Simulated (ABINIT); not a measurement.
# Zr2BAs (P4mm) in ABINIT: settings compared

One crystal, Zr2BAs, is run at these levels: BLYP, PBE; tasks: single point.

All numbers are computed with ABINIT 10.8.3 (patched build); they aren't measurements. Logs are shortened: lines on timing, memory, paths and dates and some standing lists are left out, and cuts for length are marked. The log counts tension as positive stress, the text compression.

### Step 1. The structure

The structure is tetragonal, space group P4mm (No. 99). The conventional cell has a = 3.808 Å, b = 3.808 Å, c = 4.592 Å, α = 90.00°, β = 90.00°, γ = 90.00°. Zr (site symmetry 2mm) is surrounded by 2 As at 2.33 Å and 2 B at 2.38 Å. B (site symmetry 4mm) is surrounded by 1 As at 1.82 Å. As (site symmetry 4mm) has 1 B at 1.82 Å as nearest neighbours.

The cell was built by a generator and needn't be a form met in nature.

### Step 2. Single point, BLYP

The input, run.abi:

```
# Pseudopotentials
pp_dirpath "./"
pseudos "Zr.GGA_PBE-dft.xml, B.GGA_PBE-dft.xml, As.GGA_PBE-dft.xml"

# Structure
acell 3*1.0 Angstrom
rprim
     3.8079007700     0.0000000000     0.0000000000
     0.0000000000     3.8079007700     0.0000000000
     0.0000000000     0.0000000000     4.5924265400
ntypat 3
znucl 40 5 33
natom 4
typat 1 1 2 3
xcart
     1.9039503850     0.0000000000     3.0932390912
     0.0000000000     1.9039503850     3.0932390912
     1.9039503850     1.9039503850     1.6597160400
     1.9039503850     1.9039503850     4.4280186343 Angstrom

# Plane-wave basis
ecut 15.4
pawecutdg 30.8
pawxcdev 0
pawovlp -1

# k points
kptopt 1
ngkpt 5 5 4
nshiftk 1
shiftk 0.0 0.0 0.0

# Exchange and correlation
ixc -106131

# Bands and occupations
nband 26
occopt 3
tsmear 0.00183747

# SCF cycle
nstep 100
tolvrs 1.0e-9

# Output
iomode 3
prtwf 0
prtden 0
prteig 0
prtebands 0
enunit 2
```

Potentials or basis: unnamed-code PAW PBE default generated set, frozen core.

Command:

```sh
$ abinit run.abi > log 2>&1
```

run.abo:

```text
[... set-up lines left out ...]
 ETOT  1  -210.22297142454    -2.102E+02 1.303E+00 6.449E+00
 ETOT  2  -211.37647485381    -1.154E+00 1.622E-01 2.344E+00
 ETOT  3  -211.36094829069     1.553E-02 5.445E-02 5.343E-01
 ETOT  4  -211.35780061277     3.148E-03 1.577E-02 9.697E-02
 ETOT  5  -211.35699819874     8.024E-04 9.466E-03 1.196E-02
 ETOT  6  -211.35700930097    -1.110E-05 3.826E-03 1.177E-03
 ETOT  7  -211.35702233257    -1.303E-05 2.797E-03 1.820E-04
 ETOT  8  -211.35702397630    -1.644E-06 2.064E-03 2.147E-05
 ETOT  9  -211.35702412215    -1.458E-07 1.554E-03 2.874E-06
 ETOT 10  -211.35702419677    -7.462E-08 1.082E-03 1.927E-07
 ETOT 11  -211.35702420253    -5.763E-09 7.590E-04 3.219E-08
 ETOT 12  -211.35702420325    -7.194E-10 5.206E-04 3.484E-09
 ETOT 13  -211.35702420336    -1.143E-10 3.552E-04 3.577E-10

 At SCF step   13       nres2   =  3.58E-10 < tolvrs=  1.00E-09 =>converged.

 Cartesian components of stress tensor (hartree/bohr^3)
  sigma(1 1)= -2.28605800E-03  sigma(3 2)=  0.00000000E+00
  sigma(2 2)= -2.28605800E-03  sigma(3 1)=  0.00000000E+00
  sigma(3 3)= -2.27956929E-03  sigma(2 1)=  0.00000000E+00

--- !ResultsGS
iteration_state: {dtset: 1, }
comment   : Summary of ground state results
lattice_vectors:
- [  7.1958896,   0.0000000,   0.0000000, ]
- [  0.0000000,   7.1958896,   0.0000000, ]
- [  0.0000000,   0.0000000,   8.6784284, ]
lattice_lengths: [   7.19589,    7.19589,    8.67843, ]
lattice_angles: [ 90.000,  90.000,  90.000, ] # degrees, (23, 13, 12)
lattice_volume:   4.4937620E+02
convergence: {deltae: -1.143E-10, res2:  3.577E-10, residm:  3.552E-04, diffor: null, }
etotal    :  -2.11357024E+02
entropy   :   0.00000000E+00
fermie    :   2.76293724E-01
cartesian_stress_tensor: # hartree/bohr^3
- [ -2.28605800E-03,   0.00000000E+00,   0.00000000E+00, ]
- [  0.00000000E+00,  -2.28605800E-03,   0.00000000E+00, ]
- [  0.00000000E+00,   0.00000000E+00,  -2.27956929E-03, ]
pressure_GPa:   6.7195E+01
xred      :
- [  5.0000E-01,   0.0000E+00,   6.7355E-01, Zr]
- [  0.0000E+00,   5.0000E-01,   6.7355E-01, Zr]
- [  5.0000E-01,   5.0000E-01,   3.6140E-01,  B]
- [  5.0000E-01,   5.0000E-01,   9.6420E-01, As]
cartesian_forces: # hartree/bohr
- [ -0.00000000E+00,  -0.00000000E+00,  -1.06319959E-01, ]
- [ -0.00000000E+00,  -0.00000000E+00,  -1.06319959E-01, ]
- [ -0.00000000E+00,  -0.00000000E+00,   2.47467046E-02, ]
- [ -0.00000000E+00,  -0.00000000E+00,   1.87893213E-01, ]
force_length_stats: {min:   2.47467046E-02, max:   1.87893213E-01, mean:   1.06319959E-01, }
...

 Integrated electronic density in atomic spheres:
 ------------------------------------------------
 Atom  Sphere_radius  Integrated_density
    1        2.63806         10.93908704
    2        2.63806         10.93908704
    3        2.17696          3.19008124
    4        2.63806         15.49106639

================================================================================

 ----iterations are completed or convergence reached----

 Mean square residual over all n,k,spin=   36.981E-07; max=  35.523E-05
 reduced coordinates (array xred) for    4 atoms
       0.500000000000      0.000000000000      0.673552219999
       0.000000000000      0.500000000000      0.673552219999
       0.500000000000      0.500000000000      0.361402850006
       0.500000000000      0.500000000000      0.964200210005
 rms dE/dt=  6.0606E-01; max dE/dt=  9.2270E-01; dE/dt below (all hartree)
    1       0.000000000000      0.000000000000      0.922699330820
    2       0.000000000000      0.000000000000      0.922699330820
    3       0.000000000000      0.000000000000     -0.214753324026
    4       0.000000000000      0.000000000000     -1.630608617468

 cartesian coordinates (angstrom) at end:
    1      1.90395038500000     0.00000000000000     3.09323909120000
    2      0.00000000000000     1.90395038500000     3.09323909120000
    3      1.90395038500000     1.90395038500000     1.65971604000000
    4      1.90395038500000     1.90395038500000     4.42801863430000

 cartesian forces (hartree/bohr) at end:
    1     -0.00000000000000    -0.00000000000000    -0.10631995872663
    2     -0.00000000000000    -0.00000000000000    -0.10631995872663
    3     -0.00000000000000    -0.00000000000000     0.02474670456654
    4     -0.00000000000000    -0.00000000000000     0.18789321288672
 frms,max,avg= 6.9835596E-02 1.8789321E-01   0.000E+00  0.000E+00 -1.058E-06 h/b

 cartesian forces (eV/Angstrom) at end:
    1     -0.00000000000000    -0.00000000000000    -5.46719209542879
    2     -0.00000000000000    -0.00000000000000    -5.46719209542879
    3     -0.00000000000000    -0.00000000000000     1.27252671290051
    4     -0.00000000000000    -0.00000000000000     9.66185747795706
 frms,max,avg= 3.5910907E+00 9.6618575E+00   0.000E+00  0.000E+00 -5.439E-05 e/A
 length scales=  1.889726125908  1.889726125908  1.889726125908 bohr
              =  1.000000000000  1.000000000000  1.000000000000 angstroms
 Fermi (or HOMO) energy (hartree) =   0.27629   Average Vxc (hartree)=  -0.38027
 Eigenvalues (hartree) for nkpt=  18  k points:
 kpt#   1, nband= 26, wtk=  0.01000, kpt=  0.0000  0.0000  0.0000 (reduced coord)
  -1.49506   -1.47030   -1.02882   -1.02872   -1.02872   -1.02770   -1.02609   -0.72078
  -0.72078   -0.69807   -0.66968   -0.64867   -0.64867   -0.19729    0.01896    0.13488
   0.16360    0.16360    0.16649    0.19499    0.25543    0.25543    0.31436    0.35697
   0.42888    0.42888
      occupation numbers for kpt#   1
   2.00000    2.00000    2.00000    2.00000    2.00000    2.00000    2.00000    2.00000
   2.00000    2.00000    2.00000    2.00000    2.00000    2.00000    2.00000    2.00000
   2.00000    2.00000    2.00000    2.00000    1.99998    1.99998    0.00000    0.00000
   0.00000    0.00000
 prteigrs : prtvol=0 or 1, do not print more k-points.

 Fermi (or HOMO) energy (eV) =   7.51834   Average Vxc (eV)= -10.34768
 Eigenvalues (   eV  ) for nkpt=  18  k points:
 kpt#   1, nband= 26, wtk=  0.01000, kpt=  0.0000  0.0000  0.0000 (reduced coord)
 -40.68257  -40.00898  -27.99564  -27.99286  -27.99286  -27.96520  -27.92132  -19.61342
 -19.61342  -18.99533  -18.22279  -17.65115  -17.65115   -5.36858    0.51600    3.67026
   4.45192    4.45192    4.53040    5.30583    6.95062    6.95062    8.55429    9.71375
  11.67029   11.67029
 prteigrs : prtvol=0 or 1, do not print more k-points.

--- !EnergyTerms
iteration_state     : {dtset: 1, }
comment             : Components of total free energy in Hartree
kinetic             :  3.15406872322949E+01
hartree             :  6.27109729610019E+01
xc                  : -1.61439443083109E+01
Ewald energy        : -1.28806555821565E+02
psp_core            :  1.03726878231124E+01
local_psp           : -1.45240945237917E+02
PAW spherical_terms : -2.57891135148580E+01
internal            : -2.11356210866242E+02
'-kT*entropy'       : -8.11091017388025E-04
total_energy        : -2.11357021957259E+02
total_energy_eV     : -5.75131756027926E+03
...

--- !EnergyTermsDC
iteration_state     : {dtset: 1, }
comment             : '"Double-counting" decomposition of free energy'
band_energy         : -2.23983709602310E+01
Ewald energy        : -1.28806555821565E+02
psp_core            :  1.03726878231124E+01
xc_dc               : -6.02927932558063E+01
PAW spherical_terms : -1.02311808978552E+01
internal            : -2.11356213112345E+02
'-kT*entropy'       : -8.11091017388025E-04
total_energy_dc     : -2.11357024203362E+02
total_energy_dc_eV  : -5.75131762139884E+03
...

--- !EnergyTermsWithPAWCore
iteration_state     : {dtset: 1, }
comment             : 'Components of total free energy, including PAW core contributions'
Total energy        : -9.32400065237962E+03
Total energy DC     : -9.32400065462573E+03
Total energy (eV)   : -2.53718983109681E+05
Total energy DC (eV): -2.53718983170800E+05
...

 Cartesian components of stress tensor (hartree/bohr^3)
  sigma(1 1)= -2.28605800E-03  sigma(3 2)=  0.00000000E+00
  sigma(2 2)= -2.28605800E-03  sigma(3 1)=  0.00000000E+00
  sigma(3 3)= -2.27956929E-03  sigma(2 1)=  0.00000000E+00

-Cartesian components of stress tensor (GPa)         [Pressure=  6.7195E+01 GPa]
- sigma(1 1)= -6.72581485E+01  sigma(3 2)=  0.00000000E+00
- sigma(2 2)= -6.72581485E+01  sigma(3 1)=  0.00000000E+00
- sigma(3 3)= -6.70672440E+01  sigma(2 1)=  0.00000000E+00

== END DATASET(S) ==============================================================
================================================================================

 -outvars: echo values of variables after computation  --------
            acell      1.8897261259E+00  1.8897261259E+00  1.8897261259E+00 Bohr
           etotal     -2.1135702420E+02
            fcart     -0.0000000000E+00 -0.0000000000E+00 -1.0631995873E-01
                      -0.0000000000E+00 -0.0000000000E+00 -1.0631995873E-01
                      -0.0000000000E+00 -0.0000000000E+00  2.4746704567E-02
                      -0.0000000000E+00 -0.0000000000E+00  1.8789321289E-01
            rprim      3.8079007700E+00  0.0000000000E+00  0.0000000000E+00
                       0.0000000000E+00  3.8079007700E+00  0.0000000000E+00
                       0.0000000000E+00  0.0000000000E+00  4.5924265400E+00
           strten     -2.2860580033E-03 -2.2860580033E-03 -2.2795692895E-03
                       0.0000000000E+00  0.0000000000E+00  0.0000000000E+00
           xangst      1.9039503850E+00  0.0000000000E+00  3.0932390912E+00
                       0.0000000000E+00  1.9039503850E+00  3.0932390912E+00
                       1.9039503850E+00  1.9039503850E+00  1.6597160400E+00
                       1.9039503850E+00  1.9039503850E+00  4.4280186343E+00
             xred      5.0000000000E-01  0.0000000000E+00  6.7355222000E-01
                       0.0000000000E+00  5.0000000000E-01  6.7355222000E-01
                       5.0000000000E-01  5.0000000000E-01  3.6140285001E-01
                       5.0000000000E-01  5.0000000000E-01  9.6420021000E-01
 Calculation completed.
```

Wall time 86 s (1 thread of Arm Neoverse V1, shared host); peak memory 0.27 GiB.

What came out:

```yaml
Free_energy: -5751.3176 eV
Pressure: 67.2 GPa
Largest_force: 9.662 eV/Å
Band_gap_on_the_k_mesh: none (metal or under the smearing width)
```

Forces on the atoms (eV/Å):
```
Zr   0.000  0.000 -5.467
Zr   0.000  0.000 -5.467
B    0.000  0.000  1.273
As   0.000  0.000  9.662
```

Caveat: the atomic spheres overlap; the pressure on the cell as given is tens of GPa; the PAW data sets were made with another functional, which shifts forces and pressure a little.

### Step 3. Single point, PBE

The input, run.abi:

```
# Pseudopotentials
pp_dirpath "./"
pseudos "Zr.upf, B.upf, As.upf"

# Structure
acell 3*1.0
rprim
     7.1958895651     0.0000000000     0.0000000000
     0.0000000000     7.1958895651     0.0000000000
     0.0000000000     0.0000000000     8.6784284081
ntypat 3
znucl 40 5 33
natom 4
typat 1 1 2 3
xred
     0.5000000000     0.0000000000     0.6735522200
     0.0000000000     0.5000000000     0.6735522200
     0.5000000000     0.5000000000     0.3614028500
     0.5000000000     0.5000000000     0.9642002100

# Plane-wave basis
ecut 48.0

# k points
kptopt 1
ngkpt 5 5 4
nshiftk 1
shiftk 0.0 0.0 0.0

# Exchange and correlation
ixc 11

# Bands and occupations
nband 30
occopt 3
tsmear 0.05 eV

# SCF cycle
nstep 100
tolvrs 1.0e-10

# Output
iomode 3
prtwf 0
prtden 0
prteig 0
prtebands 0
enunit 1
```

Potentials or basis: PseudoDojo NC SR PBE v0.4 stringent.

Command:

```sh
$ abinit run.abi > log 2>&1
```

run.abo:

```text
.Version 10.8.3 of ABINIT
 Symmetries : space group P4 m m (# 99); Bravais tP (primitive tetrag.)
================================================================================
 Values of the parameters that define the memory need of the present run
     intxc =       0    ionmov =       0      iscf =       7    lmnmax =       6
     lnmax =       6     mgfft =      60  mpssoang =       3    mqgrid =    3001
     natom =       4  nloc_mem =       1    nspden =       1   nspinor =       1
    nsppol =       1      nsym =       8    n1xccc =    2501    ntypat =       3
    occopt =       3   xclevel =       2
       mpw =        7156          nfft =      138240          nkpt =          18
================================================================================
================================================================================

--------------------------------------------------------------------------------
------------- Echo of variables that govern the present computation ------------
[... 232 lines left out ...]
 -outvars: echo values of variables after computation  --------
            acell      1.0000000000E+00  1.0000000000E+00  1.0000000000E+00 Bohr
           etotal     -4.0921653210E+02
            fcart     -0.0000000000E+00 -0.0000000000E+00 -1.0391250409E-01
                      -0.0000000000E+00 -0.0000000000E+00 -1.0391250409E-01
                      -0.0000000000E+00 -0.0000000000E+00  3.1268804321E-02
                      -0.0000000000E+00 -0.0000000000E+00  1.7655620385E-01
            rprim      7.1958895651E+00  0.0000000000E+00  0.0000000000E+00
                       0.0000000000E+00  7.1958895651E+00  0.0000000000E+00
                       0.0000000000E+00  0.0000000000E+00  8.6784284081E+00
           strten     -2.0584756196E-03 -2.0584756196E-03 -2.0540002843E-03
                       0.0000000000E+00  0.0000000000E+00  0.0000000000E+00
           xangst      1.9039503837E+00  0.0000000000E+00  3.0932390891E+00
                       0.0000000000E+00  1.9039503837E+00  3.0932390891E+00
                       1.9039503837E+00  1.9039503837E+00  1.6597160389E+00
                       1.9039503837E+00  1.9039503837E+00  4.4280186313E+00
             xred      5.0000000000E-01  0.0000000000E+00  6.7355222000E-01
                       0.0000000000E+00  5.0000000000E-01  6.7355222000E-01
                       5.0000000000E-01  5.0000000000E-01  3.6140285000E-01
                       5.0000000000E-01  5.0000000000E-01  9.6420021000E-01
 Calculation completed.
```

It took 3 min on 1 thread of Arm Neoverse V1, shared host; peak memory 0.15 GiB.

Results:

- Free energy: -11135.3491 eV
- Pressure: 60.5 GPa
- Largest force: 9.079 eV/Å
- Band gap on the k mesh: none (metal or under the smearing width)
- Valence electrons inside the program's atomic spheres: Zr 8.69; B 2.63; As 20.80

Forces on the atoms (eV/Å):
```
Zr   0.000  0.000 -5.343
Zr   0.000  0.000 -5.343
B    0.000  0.000  1.608
As   0.000  0.000  9.079
```

Stress tensor (GPa, compression positive):
```
60.56  0.00  0.00
 0.00 60.56  0.00
 0.00  0.00 60.43
```

Levels at points of the mesh, in eV from the Fermi level:
```
           k point  band 22  band 23  band 24  band 25  band 26  band 27  band 28  band 29
(0.00, 0.00, 0.00)    -3.04    -3.01    -2.22    -0.56    -0.56     1.03     2.18     4.25
(0.00, 0.00, 0.50)    -3.11    -2.19    -0.89     0.54     2.75     2.75     3.23     3.76
```

Caveat: the pressure on the cell as given is tens of GPa; forces of over 1 eV/Å show positions far from the minimum, so gaps and moduli don't describe the material at rest.
